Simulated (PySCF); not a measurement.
# GeTe (SMILES [Ge][Te]) at 6 levels

Aim: a comparison of 6 runs (B2PLYP/STO-3G, M06-2X/STO-3G, PBE0/STO-3G, UPBE0/STO-3G, QCISD(T)/STO-3G, CCSD(T)/STO-3G) of GeTe. 

The calculation is run with PySCF 2.14.0.

## Step 1: The structure to begin with

GeTe: 2 atoms, total charge 0, spin state singlet. As SMILES, `[Ge][Te]`. The Ge1–Te2 distance was set to 2.808 Å, away from the relaxed value.

Bond lengths: Ge1–Te2 2.808 Å.

## Step 2: The energy at B2PLYP/STO-3G (run 1)

The input, input.py:

```python
from pyscf import gto, dft, mp

mol = gto.Mole()
mol.atom = '''
Ge     0.000000     0.000000    -0.884458
Te     0.000000     0.000000     4.422271
'''
mol.charge = 0
mol.max_memory = 1860
mol.spin = 0
mol.unit = 'bohr'
mol.verbose = 3
mol.basis = 'sto-3g'
mol.build()

mf = dft.RKS(mol, xc='0.53*HF + 0.47*B88, 0.73*LYP')
mf.grids.level = 5
mf.conv_tol = 1e-10
mf.kernel()
if not mf.converged:
    mf = mf.newton().run(mf.mo_coeff, mf.mo_occ)

pt = mp.MP2(mf, frozen=27).run()
e_final = mf.e_tot + 0.27 * pt.e_corr
print('PT2 part  %.8f' % (0.27 * pt.e_corr))
print('E = %.10f Eh' % e_final)
```

Started as:

```
OMP_NUM_THREADS=1 python input.py
```

The program printed:

```text
converged SCF energy = -8601.36720022818
E(RMP2) = -8601.53153920921  E_corr = -0.164338981029305
E(SCS-RMP2) = -8601.52724485799  E_corr = -0.160044629806246
PT2 part  -0.04437152
E = -8601.4115717531 Eh
```

Wall time 2.9 s (1 thread of Arm Neoverse V1, shared host); peak memory 0.24 GiB.

## Step 3: The energy at M06-2X/STO-3G (run 2)

The input, calc.py:

```python
from pyscf import gto, dft

mol = gto.M(
    atom=[
    ('Ge', (0.000000, 0.000000, -0.468035)),
    ('Te', (0.000000, 0.000000, 2.340165)),
],
    max_memory=1860,
    basis='sto-3g',
    verbose=3,
)

mf = dft.RKS(mol, xc='m06-2x')
mf.grids.level = 5
mf.conv_tol = 1e-10
mf.kernel()
if not mf.converged:
    mf = mf.newton().run(mf.mo_coeff, mf.mo_occ)

e_tot = mf.e_tot
print('E(%s) = %.9f' % ('M06-2X', e_tot))
```

Started as:

```
OMP_NUM_THREADS=1 python calc.py
```

The program printed:

```text
converged SCF energy = -8602.40514028267
E(M06-2X) = -8602.405140283
```

Run time: 6.3 s. Hardware: 1 thread of Arm Neoverse V1, shared host; peak memory 0.28 GiB.

Runs 3 to 4 aren't shown in full; the table further down has their settings and results.

## Step 4: The energy at QCISD(T)/STO-3G (run 5)

The input, job.py:

```python
from pyscf import gto, scf, cc

molecule = gto.M(
    atom=[
    ('Ge', (0.000000, 0.000000, -0.468035)),
    ('Te', (0.000000, 0.000000, 2.340165)),
],
    basis='sto-3g',
    verbose=3,
    max_memory=1860,
)

mf = scf.RHF(molecule)
mf.conv_tol = 1e-10
mf.kernel()
if not mf.converged:
    mf = mf.newton().run(mf.mo_coeff, mf.mo_occ)

mycc = cc.QCISD(mf, frozen=27)
mycc.kernel()
e_t = mycc.qcisd_t()
energy = mycc.e_tot + e_t
print('E = %.10f Eh' % energy)
```

Started as:

```
OMP_NUM_THREADS=1 python job.py
```

The program printed:

```text
converged SCF energy = -8598.80184430502
E(QCISD) = -8598.935820381465  E_corr = -0.1339760764449838
QCISD(T) correction = 0.0173386361165312
E = -8598.9184817453 Eh
```

Wall time 1.1 s (1 thread of Arm Neoverse V1, shared host); peak memory 0.11 GiB.

## Step 5: A single-point energy at CCSD(T)/STO-3G (run 6)

The input, input.py:

```python
from pyscf import gto, scf, cc

system = gto.M(
    atom='Ge 0.000000 0.000000 -0.468035; Te 0.000000 0.000000 2.340165',
    charge=0,
    verbose=3,
    basis='sto-3g',
    max_memory=1860,
)

calc0 = scf.RHF(system)
calc0.conv_tol = 1e-10
calc0.kernel()
if not calc0.converged:
    calc0 = calc0.newton().run(calc0.mo_coeff, calc0.mo_occ)

mycc = cc.CCSD(calc0, frozen=27)
mycc.kernel()
e_t = mycc.ccsd_t()
energy = mycc.e_tot + e_t
print('E(%s) = %.9f' % ('CCSD(T)', energy))
```

Started as:

```
OMP_NUM_THREADS=1 python input.py
```

The program printed:

```text
converged SCF energy = -8598.80184430502
E(CCSD) = -8598.892502358527  E_corr = -0.09065805350905817
CCSD(T) correction = -0.0215957426045516
E(CCSD(T)) = -8598.914098101
```

It took 1.2 s on 1 thread of Arm Neoverse V1, shared host; peak memory 0.11 GiB.

## Step 6: All runs side by side

```csv
run,level,frozen core orbitals,follow instability,integration grid,energy (Eh),dipole moment (D) of the reference,HOMO energy (eV),LUMO energy (eV),wall time
1,B2PLYP/STO-3G,27,–,5,-8601.411572,4.54,-3.66,1.02,2.9 s
2,M06-2X/STO-3G,–,–,5,-8602.405140,4.27,-4.02,0.56,6.3 s
3,PBE0/STO-3G,–,–,5,-8601.713537,3.93,-3.33,-0.19,3.6 s
4,UPBE0/STO-3G,–,yes,5,-8601.714945,3.46,-3.26,-0.39,45 s
5,QCISD(T)/STO-3G,27,–,–,-8598.918482,5.70,-4.48,2.99,1.1 s
6,CCSD(T)/STO-3G,27,–,–,-8598.914098,5.70,-4.48,2.99,1.2 s
```

## Step 7: Summary of results

| quantity | value |
| --- | --- |
| run 6: total energy | -8598.91410 Eh |
| run 6: dipole moment (Hartree–Fock density) | 5.70 D |
| run 6: HOMO energy (Hartree–Fock orbitals) | -4.48 eV |
| run 6: LUMO energy (Hartree–Fock orbitals) | 2.99 eV |
| run 6: HOMO–LUMO gap (Hartree–Fock orbitals) | 7.47 eV |
| run 6: correlation energy (27 core orbitals frozen) | -112.3 mEh |
| run 6: (T) correction | -21.60 mEh |
| run 6: T1 diagnostic | 0.055 |

What this shows: Among the runs that give it from their own density at one geometry, the dipole moment runs from 3.46 D (UPBE0/STO-3G) to 4.54 D (B2PLYP/STO-3G). A double hybrid's value is that of its SCF part. Totals of different functionals can't be ranked against each other. In runs 5, 6 the T1 diagnostic is large, so a single reference may not serve. In runs 1, 2, 3, 4, 5, 6 the basis is minimal, so dipoles, gaps and forces are rough. In runs 1, 2, 3, 4, 5, 6 relativity is left out where basis or elements ask for it. Spin contamination of the reference: run 4 ⟨S²⟩ = 0.35. All runs together took 60 s, the longest 45 s.
